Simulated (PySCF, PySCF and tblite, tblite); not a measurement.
# C₂H₆BFO: a path driven as rotation about a bond, and NMR exchange

Aim: the barrier and rate of rotation about a bond in C₂H₆BFO (`COB(C)F`), and what it does to NMR lines.

Programs: PySCF 2.14.0 with density-fitted response routines of our own, and tblite 0.8.0. All values are computed, except where a source is named. Atoms count from 0 throughout.

## Step 1: The molecule as given

11 atoms, charge 0, multiplicity 1; geometry from: force field or distance geometry start.

Bonds of the start (Å): B2–C3 1.59, B2–F4 1.45, C0–H5 1.12, C0–H6 1.12, C0–H7 1.11, C0–O1 1.39, C3–H10 1.11, C3–H8 1.12, C3–H9 1.10, O1–B2 1.49.

## Step 2: GFN2-xTB relaxation, start minimum

Job settings and geometry (Å):

```
{"job": {"xc": "GFN2-xTB", "basis": "xTB", "kind": "relax"}, "charge": 0, "multiplicity": 1}
C     -1.671900     0.197700    -0.306200
O     -0.777100    -0.863200    -0.440400
B      0.378900    -0.625500     0.469700
C      1.669200     0.116400    -0.087900
F      0.334900    -1.115900     1.832200
H     -2.088300     0.278500     0.728600
H     -1.225800     1.169600    -0.630300
H     -2.536300     0.011500    -0.972000
H      2.435900     0.168000     0.726900
H      1.403700     1.131900    -0.411300
H      2.082300    -0.466300    -0.935200
```

Run with:

```
OMP_NUM_THREADS=1 python ens_run.py task.json out
```

The driver reads the study from task.json and runs its stages one after another.

The program printed:

```text
step      E/eV     max force
  0    -473.87130    3.242
  1    -474.20396    2.064
  2    -474.34956    1.779
  3    -474.39003    0.578
  4    -474.40808    0.316
  5    -474.41665    0.259
  6    -474.42632    0.267
  7    -474.43519    0.222
  8    -474.44126    0.245
  9    -474.44643    0.202
 10    -474.45301    0.228
 11    -474.46211    0.274
 12    -474.47270    0.291
 13    -474.48330    0.266
 14    -474.49415    0.308
 15    -474.50830    0.379
 16    -474.52621    0.406
 17    -474.54134    0.369
 18    -474.55208    0.332
 19    -474.56434    0.371
 20    -474.58484    0.591
 21    -474.60459    0.775
 22    -474.64010    0.821
 23    -474.68203    0.450
 24    -474.71183    0.565
 25    -474.72097    0.567
 26    -474.73638    0.360
 27    -474.75757    0.318
 28    -474.77614    0.368
 29    -474.79376    0.394
 30    -474.80628    0.398
 31    -474.82285    0.399
 32    -474.84617    0.418
 33    -474.87801    0.471
 34    -474.90874    0.484
 35    -474.93208    0.369
 36    -474.95081    0.417
 37    -474.96531    0.419
 38    -474.97786    0.367
 39    -474.98841    0.311
 40    -474.99566    0.239
 41    -475.00398    0.327
 42    -475.01097    0.207
 43    -475.01567    0.193
 44    -475.01777    0.122
 45    -475.01944    0.111
 46    -475.02105    0.111
 47    -475.02216    0.109
 48    -475.02266    0.064
 49    -475.02289    0.040
 50    -475.02304    0.045
 51    -475.02314    0.037
 52    -475.02319    0.018
 53    -475.02320    0.009
 54    -475.02321    0.009
 55    -475.02322    0.008
 56    -475.02322    0.006
 57    -475.02323    0.005
 58    -475.02323    0.005
 59    -475.02323    0.006
 60    -475.02324    0.008
 61    -475.02324    0.007
 62    -475.02325    0.007
 63    -475.02326    0.008
 64    -475.02327    0.007
 65    -475.02328    0.010
 66    -475.02329    0.013
 67    -475.02332    0.015
 68    -475.02335    0.016
 69    -475.02338    0.020
 70    -475.02345    0.029
 71    -475.02361    0.046
 72    -475.02347    0.134
 73    -475.02400    0.065
 74    -475.02428    0.055
 75    -475.00616    0.656
 76    -475.02472    0.031
 77    -475.02492    0.024
 78    -475.02538    0.096
 79    -475.02553    0.056
 80    -475.02573    0.047
 81    -475.02618    0.121
 82    -475.02649    0.047
 83    -475.02686    0.037
 84    -475.02157    0.457
 85    -475.02747    0.024
 86    -475.02781    0.020
 87    -475.01282    0.628
 88    -475.02800    0.017
 89    -475.02815    0.021
 90    -475.02807    0.133
 91    -475.02823    0.051
 92    -475.02817    0.072
 93    -475.02831    0.039
 94    -475.02840    0.030
 95    -475.02883    0.023
 96    -475.02953    0.124
 97    -475.02974    0.017
 98    -475.03011    0.031
 99    -475.02955    0.187
100    -475.03042    0.036
101    -475.03057    0.039
102    -475.03066    0.120
103    -475.03100    0.031
104    -475.03113    0.028
105    -475.03135    0.064
106    -475.03149    0.010
107    -475.03156    0.007
108    -475.03160    0.021
109    -475.03162    0.009
110    -475.03163    0.008
111    -475.03164    0.006
112    -475.03164    0.005
113    -475.03164    0.004
114    -475.03164    0.004
115    -475.03164    0.002
```

Gain 1.160 eV; displacement 0.60 Å root mean square.

## Step 3: Relaxed scan, rotation

Job settings and geometry (Å):

```
{"job": {"xc": "GFN2-xTB", "basis": "xTB", "coordinate": [["t", [3, 2, 1, 0], 0.5], ["t", [4, 2, 1, 0], 0.5]], "kind": "drive"}, "charge": 0, "multiplicity": 1}
C     -1.623026     0.226868    -0.356523
O     -0.933226    -0.607741     0.537938
B      0.386962    -0.670326     0.701578
C      1.508999     0.169243    -0.054046
F      0.759669    -1.563399     1.626402
H     -2.351888     0.809391     0.210587
H     -0.951125     0.903228    -0.888628
H     -2.153000    -0.399242    -1.077644
H      2.499436    -0.110775     0.290351
H      1.389574     1.237761     0.113429
H      1.473049     0.007663    -1.129407
```

The program printed:

```text
point  coordinate     E/eV
  0    -75.300     -475.00404
  1    -60.800     -474.92453
  2    -46.000     -474.80634
  3    -30.800     -474.67742
  4    -15.200     -474.59260
  5      0.200     -474.58046
  6     15.800     -474.61156
  7     31.400     -474.72295
  8     46.500     -474.87500
  9     61.200     -475.00994
 10     75.700     -475.09814
 11     90.100     -475.12597
```

The highest point is number 5, 9.8 kcal/mol above the first.

## Step 4: Nudged elastic band, leg 1

The job, as its differences from that of step 3:

```diff
@@ -1,2 +1,2 @@
-{"job": {"xc": "GFN2-xTB", "basis": "xTB", "coordinate": [["t", [3, 2, 1, 0], 0.5], ["t", [4, 2, 1, 0], 0.5]], "kind": "drive"}, "charge": 0, "multiplicity": 1}
+{"job": {"xc": "GFN2-xTB", "basis": "xTB", "kind": "neb"}, "charge": 0, "multiplicity": 1}
 C     -1.623026     0.226868    -0.356523
```

The program printed:

```text
image   E - E0 / eV
  0       0.0000
  1       0.0689
  2       0.2636
  3       0.4530
  4       0.0777
  5      -0.0896
  6      -0.1009
```

The highest point is number 3, 10.4 kcal/mol above the first.

## Step 5: Saddle search, leg 1

Job settings and geometry (Å):

```
{"job": {"xc": "GFN2-xTB", "basis": "xTB", "kind": "saddle"}, "charge": 0, "multiplicity": 1}
C     -1.915824     0.222197    -0.348392
O     -0.729851     0.014469     0.342469
B      0.457214    -0.512661     0.496811
C      1.838854     0.154773     0.064303
F      0.517151    -1.678356     1.183947
H     -2.606567     0.761974     0.303284
H     -1.731308     0.820638    -1.248888
H     -2.370233    -0.731844    -0.636880
H      2.667524    -0.259498     0.629462
H      1.831615     1.231806     0.204044
H      2.041425    -0.023498    -0.990160
```

The program printed:

```text
step      E/eV     max force
  0    -474.57864   0.0567
  1    -474.58012   0.1079
  2    -474.57967   0.0270
  3    -474.58072   0.0506
  4    -474.58148   0.0821
  5    -474.58140   0.1077
  6    -474.58276   0.0435
  7    -474.58279   0.1661
  8    -474.58326   0.0195
  9    -474.58376   0.0526
 10    -474.58348   0.0047
 11    -474.58381   0.0100
 12    -474.58413   0.0199
 13    -474.58442   0.0233
 14    -474.58468   0.0260
 15    -474.58493   0.0280
 16    -474.58519   0.0193
 17    -474.58555   0.0324
 18    -474.58581   0.0503
 19    -474.58611   0.0381
 20    -474.58618   0.0915
 21    -474.58633   0.0172
 22    -474.58648   0.0218
 23    -474.58661   0.0239
 24    -474.58671   0.0236
 25    -474.58678   0.0149
 26    -474.58682   0.0105
 27    -474.58683   0.0041
 28    -474.58683   0.0022
lowest wavenumbers (cm-1): -287.7 58.6 68.4 73.9 270.5 382.0
```

Point group C1; 1 imaginary mode, 288i cm⁻¹, carried by O1, C0. Steps downhill from it reached both ends.

## Step 6: Shieldings, start: B3LYP/pcSseg-1

Job settings and geometry (Å):

```
{"job": {"kind": "nmr", "xc": "B3LYP", "basis": "pcSseg-1", "pop": false}, "charge": 0, "multiplicity": 1}
C     -1.623026     0.226868    -0.356523
O     -0.933226    -0.607741     0.537938
B      0.386962    -0.670326     0.701578
C      1.508999     0.169243    -0.054046
F      0.759669    -1.563399     1.626402
H     -2.351888     0.809391     0.210587
H     -0.951125     0.903228    -0.888628
H     -2.153000    -0.399242    -1.077644
H      2.499436    -0.110775     0.290351
H      1.389574     1.237761     0.113429
H      1.473049     0.007663    -1.129407
```

The program printed:

```text
coarse grid: 9152 points
cycle   1  E = -279.6812686627  dE =  4.534e-01  |g| = 7.950e-01  |ddm| = 2.675e+00
cycle   2  E = -279.5531294097  dE =  1.281e-01  |g| = 1.188e+00  |ddm| = 1.198e+00
cycle   3  E = -279.7900579626  dE = -2.369e-01  |g| = 1.215e-01  |ddm| = 7.680e-01
cycle   4  E = -279.7928204975  dE = -2.763e-03  |g| = 4.010e-02  |ddm| = 9.299e-02
cycle   5  E = -279.7930796125  dE = -2.591e-04  |g| = 1.228e-02  |ddm| = 2.462e-02
cycle   6  E = -279.7931016774  dE = -2.206e-05  |g| = 3.783e-03  |ddm| = 8.372e-03
cycle   7  E = -279.7931043332  dE = -2.656e-06  |g| = 3.333e-04  |ddm| = 2.206e-03
final grid: 88672 points
cycle   8  E = -279.8412157320  dE = -4.251e-05  |g| = 6.768e-03  |ddm| = 1.611e-02
cycle   9  E = -279.8412093224  dE =  6.410e-06  |g| = 8.902e-03  |ddm| = 9.149e-03
cycle  10  E = -279.8412256283  dE = -1.631e-05  |g| = 1.181e-03  |ddm| = 5.223e-03
cycle  11  E = -279.8412258760  dE = -2.477e-07  |g| = 1.562e-04  |ddm| = 7.796e-04
cycle  12  E = -279.8412258804  dE = -4.379e-09  |g| = 4.635e-05  |ddm| = 1.219e-04
cycle  13  E = -279.8412258808  dE = -3.336e-10  |g| = 2.041e-05  |ddm| = 3.744e-05
converged SCF energy = -279.8412258808

GIAO shielding tensors (ppm)
atom      isotropic    diamagn.    paramagn.     s11        s22        s33       span
  0 C      125.980     244.290    -118.311     98.765    101.914    177.261     78.497
  1 O      205.583     393.955    -188.372      9.595    282.228    324.925    315.330
  2 B       68.183     192.835    -124.652     42.373     77.128     85.048     42.674
  3 C      187.369     253.831     -66.461    182.143    188.191    191.774      9.630
  4 F      241.505     469.847    -228.342     82.351    286.050    356.115    273.764
  5 H       27.808      28.625      -0.816     24.000     25.794     33.631      9.631
  6 H       27.964      31.478      -3.514     24.028     27.892     31.974      7.946
  7 H       27.819      28.773      -0.955     24.065     25.726     33.664      9.600
  8 H       31.453      30.005       1.447     27.250     29.157     37.950     10.700
  9 H       31.543      31.941      -0.398     27.509     29.696     37.425      9.915
 10 H       31.572      32.005      -0.434     27.530     29.735     37.450      9.920
```

It took 6.4 s on 1 thread of Intel Xeon Platinum 8488C, shared host; peak memory 0.52 GiB.

In short: HOMO -8.79 eV, LUMO 0.86 eV; dipole 3.01 D.

## Step 7: Shieldings, saddle of leg 1: B3LYP/pcSseg-1

Job settings and geometry (Å):

```
{"job": {"kind": "nmr", "xc": "B3LYP", "basis": "pcSseg-1", "pop": false}, "charge": 0, "multiplicity": 1}
C     -1.940070     0.265025    -0.278693
O     -0.720691    -0.106881     0.260871
B      0.479298    -0.599965     0.352816
C      1.845112     0.168571     0.068821
F      0.575185    -1.865474     0.833629
H     -2.519139     0.780716     0.491659
H     -1.793586     0.942917    -1.128272
H     -2.497655    -0.617442    -0.612127
H      2.438738     0.239999     0.976659
H      1.687109     1.172276    -0.312406
H      2.445698    -0.379741    -0.652956
```

The program printed:

```text
coarse grid: 9152 points
cycle   1  E = -279.6603016455  dE =  4.881e-01  |g| = 8.168e-01  |ddm| = 2.668e+00
cycle   2  E = -279.5380083747  dE =  1.223e-01  |g| = 1.190e+00  |ddm| = 1.217e+00
cycle   3  E = -279.7733502249  dE = -2.353e-01  |g| = 1.109e-01  |ddm| = 7.729e-01
cycle   4  E = -279.7756048611  dE = -2.255e-03  |g| = 3.995e-02  |ddm| = 8.792e-02
cycle   5  E = -279.7758746266  dE = -2.698e-04  |g| = 1.159e-02  |ddm| = 2.456e-02
cycle   6  E = -279.7758938014  dE = -1.917e-05  |g| = 3.749e-03  |ddm| = 8.099e-03
cycle   7  E = -279.7758963851  dE = -2.584e-06  |g| = 3.321e-04  |ddm| = 2.194e-03
final grid: 88672 points
cycle   8  E = -279.8237265696  dE = -4.156e-05  |g| = 6.657e-03  |ddm| = 1.450e-02
cycle   9  E = -279.8237203670  dE =  6.203e-06  |g| = 8.897e-03  |ddm| = 8.427e-03
cycle  10  E = -279.8237354246  dE = -1.506e-05  |g| = 1.136e-03  |ddm| = 4.925e-03
cycle  11  E = -279.8237356578  dE = -2.331e-07  |g| = 1.891e-04  |ddm| = 8.040e-04
cycle  12  E = -279.8237356647  dE = -6.948e-09  |g| = 3.879e-05  |ddm| = 1.262e-04
cycle  13  E = -279.8237356650  dE = -2.984e-10  |g| = 1.415e-05  |ddm| = 3.844e-05
converged SCF energy = -279.8237356650

GIAO shielding tensors (ppm)
atom      isotropic    diamagn.    paramagn.     s11        s22        s33       span
  0 C      126.339     241.267    -114.928     98.958    102.218    177.843     78.885
  1 O      245.812     398.694    -152.882    128.468    229.025    379.944    251.476
  2 B       75.108     194.730    -119.622     49.690     81.417     94.218     44.528
  3 C      184.665     253.208     -68.543    178.601    180.777    194.617     16.016
  4 F      236.989     471.866    -234.878     57.155    294.156    359.655    302.501
  5 H       27.342      27.644      -0.303     23.563     25.288     33.175      9.612
  6 H       27.226      28.874      -1.647     22.974     25.626     33.079     10.105
  7 H       27.218      27.751      -0.533     22.898     25.337     33.419     10.521
  8 H       31.502      30.061       1.441     27.898     28.998     37.612      9.714
  9 H       31.974      32.666      -0.693     27.720     30.434     37.767     10.047
 10 H       31.650      30.400       1.250     28.042     29.130     37.777      9.735
```

Run time: 6 s. Hardware: 1 thread of Intel Xeon Platinum 8488C, shared host; peak memory 0.54 GiB.

In short: HOMO -7.99 eV, LUMO 0.67 eV; dipole 2.62 D.

## Step 8: Shieldings, end: B3LYP/pcSseg-1

Job settings and geometry (Å):

```
{"job": {"kind": "nmr", "xc": "B3LYP", "basis": "pcSseg-1", "pop": false}, "charge": 0, "multiplicity": 1}
C     -1.937082     0.167319    -0.224502
O     -0.575413     0.525995    -0.106437
B      0.428560    -0.324944     0.064228
C      1.925050     0.174597     0.185664
F      0.167034    -1.645999     0.135966
H     -2.490871     0.659015     0.577270
H     -2.302589     0.525960    -1.188348
H     -2.075696    -0.913055    -0.158045
H      2.359450    -0.138918     1.131903
H      1.998574     1.254355     0.117702
H      2.540113    -0.260049    -0.598708
```

The program printed:

```text
coarse grid: 9152 points
cycle   1  E = -279.6877647243  dE =  4.419e-01  |g| = 7.906e-01  |ddm| = 2.683e+00
cycle   2  E = -279.5663768484  dE =  1.214e-01  |g| = 1.163e+00  |ddm| = 1.143e+00
cycle   3  E = -279.7946039094  dE = -2.282e-01  |g| = 1.251e-01  |ddm| = 7.121e-01
cycle   4  E = -279.7974308953  dE = -2.827e-03  |g| = 3.951e-02  |ddm| = 8.770e-02
cycle   5  E = -279.7976617448  dE = -2.308e-04  |g| = 1.241e-02  |ddm| = 2.373e-02
cycle   6  E = -279.7976855636  dE = -2.382e-05  |g| = 3.584e-03  |ddm| = 8.914e-03
cycle   7  E = -279.7976880417  dE = -2.478e-06  |g| = 3.623e-04  |ddm| = 2.171e-03
final grid: 88672 points
cycle   8  E = -279.8447236187  dE = -3.987e-05  |g| = 6.713e-03  |ddm| = 1.603e-02
cycle   9  E = -279.8447165636  dE =  7.055e-06  |g| = 9.224e-03  |ddm| = 8.458e-03
cycle  10  E = -279.8447325089  dE = -1.595e-05  |g| = 1.266e-03  |ddm| = 5.073e-03
cycle  11  E = -279.8447328062  dE = -2.973e-07  |g| = 1.378e-04  |ddm| = 8.166e-04
cycle  12  E = -279.8447328101  dE = -3.846e-09  |g| = 2.468e-05  |ddm| = 9.484e-05
cycle  13  E = -279.8447328102  dE = -1.215e-10  |g| = 1.054e-05  |ddm| = 2.623e-05
converged SCF energy = -279.8447328102

GIAO shielding tensors (ppm)
atom      isotropic    diamagn.    paramagn.     s11        s22        s33       span
  0 C      128.282     242.203    -113.920     96.165    109.911    178.772     82.606
  1 O      215.010     396.091    -181.081     82.414    236.808    325.809    243.395
  2 B       68.953     194.671    -125.718     41.776     79.130     85.953     44.177
  3 C      184.386     252.988     -68.601    178.900    180.045    194.213     15.313
  4 F      265.326     472.587    -207.261     90.588    281.431    423.959    333.371
  5 H       28.005      28.179      -0.173     23.935     26.024     34.056     10.121
  6 H       28.006      28.169      -0.163     23.935     26.026     34.058     10.122
  7 H       27.187      29.086      -1.898     23.016     26.614     31.932      8.915
  8 H       31.560      30.225       1.335     27.913     29.041     37.725      9.812
  9 H       31.682      31.707      -0.025     27.314     30.094     37.638     10.324
 10 H       31.558      30.209       1.348     27.922     29.028     37.723      9.800
```

Wall time 6 s (1 thread of Intel Xeon Platinum 8488C, shared host); peak memory 0.54 GiB.

This run: HOMO -8.88 eV, LUMO 0.92 eV; dipole 1.21 D.

## Step 9: The path in numbers

Job settings and geometry (Å):

```
{"job": {"smiles": "COB(C)F", "charge": 0, "mult": 1, "motion": "rotation", "what": "boronate", "atoms": [2, 1], "drives": [{"terms": [["t", [3, 2, 1, 0], 0.5], ["t", [4, 2, 1, 0], 0.5]], "by": 180, "n": 12}], "study": "path", "level": {"kind": "nmr", "xc": "B3LYP", "basis": "pcSseg-1"}, "fields": [80, 250, 700], "first": 5, "seed": 787, "kind": "path"}, "charge": 0, "multiplicity": 1}
C     -1.623026     0.226868    -0.356523
O     -0.933226    -0.607741     0.537938
B      0.386962    -0.670326     0.701578
C      1.508999     0.169243    -0.054046
F      0.759669    -1.563399     1.626402
H     -2.351888     0.809391     0.210587
H     -0.951125     0.903228    -0.888628
H     -2.153000    -0.399242    -1.077644
H      2.499436    -0.110775     0.290351
H      1.389574     1.237761     0.113429
H      1.473049     0.007663    -1.129407
```

The program printed:

```text
stationary points (kcal/mol above the start)
  n  kind          group   xTB      DFT    lowest mode
  0  minimum      Cs       0.00     0.00      21.5
  1  saddle       C1      10.26    11.55    -287.7
  2  minimum      Cs      -2.33    -1.84      73.5

GFN2-xTB energies: T/K, barrier G, reaction G (kcal/mol), k forward, k back (1/s)
 150.00     9.29    -2.16      0.185   0.000132
 200.00     9.31    -2.12        559        2.7
 250.00     9.35    -2.08   6.94e+04   1.05e+03
 298.15     9.41    -2.05   1.57e+06   4.98e+04
 350.00     9.49    -2.01   1.74e+07   9.65e+05
 400.00     9.58    -1.98   9.76e+07   8.12e+06
 500.00     9.79    -1.92   1.09e+09   1.59e+08

B3LYP/pcSseg-1 + D3(BJ) energies: T/K, barrier G, reaction G (kcal/mol), k forward, k back (1/s)
 150.00    10.58    -1.68    0.00242   8.73e-06
 200.00    10.60    -1.64       21.6      0.352
 250.00    10.65    -1.60   5.14e+03        206
 298.15    10.70    -1.56   1.77e+05   1.27e+04
 350.00    10.78    -1.53   2.71e+06   3.01e+05
 400.00    10.87    -1.49   1.92e+07   2.93e+06
 500.00    11.09    -1.43   2.97e+08   7.03e+07
```

Barriers by level (kcal/mol; entropies in cal/(mol K)). Zero-point and thermal terms come from xTB in every row. ΔG‡ leaves symmetry out; the rate counts equivalent paths (a factor of 2); effective ΔG‡, where given, is the barrier that would give that rate by Eyring's equation alone:

```csv
level,ΔE‡,with zero-point,ΔH‡,ΔS‡,ΔG‡ (298 K),ΔE of reaction,k at 298 K (1/s),effective ΔG‡
GFN2-xTB,10.26,9.31,9.20,-0.7,9.41,-2.33,1.6e+06,9.00
B3LYP/pcSseg-1 + D3(BJ),11.55,10.60,10.50,-0.7,10.70,-1.84,1.8e+05,10.29
```

Sites that the driver pairs across this motion, and where their lines would merge (no couplings; faster rotations or exchange between molecules can average them sooner):

```csv
nucleus,sites: shielding (ppm),proton frequency (MHz),spread (Hz),coalescence (K),lines at 298 K
¹⁹F,F4: 241.5; F4 (end): 265.3,700,15695,not given,–
¹⁷O,O1: 205.6; O1 (end): 215.0,700,895,not given,–
¹³C,C3: 187.4; C3 (end): 184.4,700,525,not given,–
¹³C,C0: 126.0; C0 (end): 128.3,700,405,not given,–
¹¹B,B2: 68.2; B2 (end): 69.0,700,173,not given,–
¹H,"H5, H6, H7: 27.86; H5, H6, H7 (end): 27.73",700,92,not given,–
¹H,"H8, H9, H10: 31.52; H8, H9, H10 (end): 31.60",700,54,not given,–
```

A dash: the driver gave no coalescence for this row (it judged the minor form too scarce).

Rows that set an atom against itself at the end compare its shielding in the two forms.

Lines of quadrupolar nuclei are broad, so their coalescence could hardly be seen.

## Step 10: What came out

| quantity | value |
| --- | --- |
| barrier (B3LYP/pcSseg-1 + D3(BJ)) | ΔE‡ 11.6, ΔG‡(298 K) 10.7 kcal/mol |
| barrier (GFN2-xTB) | ΔE‡ 10.3 kcal/mol |
| rate at 298 K | 1.8e+05 s⁻¹ |
| end of the path | -1.8 kcal/mol from the start |

DFT puts the top 11.6 kcal/mol above the start (xTB: 10.3); the rate from the DFT barrier is 1.8e+05 s⁻¹ at 298 K. An error of 1.4 kcal/mol changes that rate tenfold.
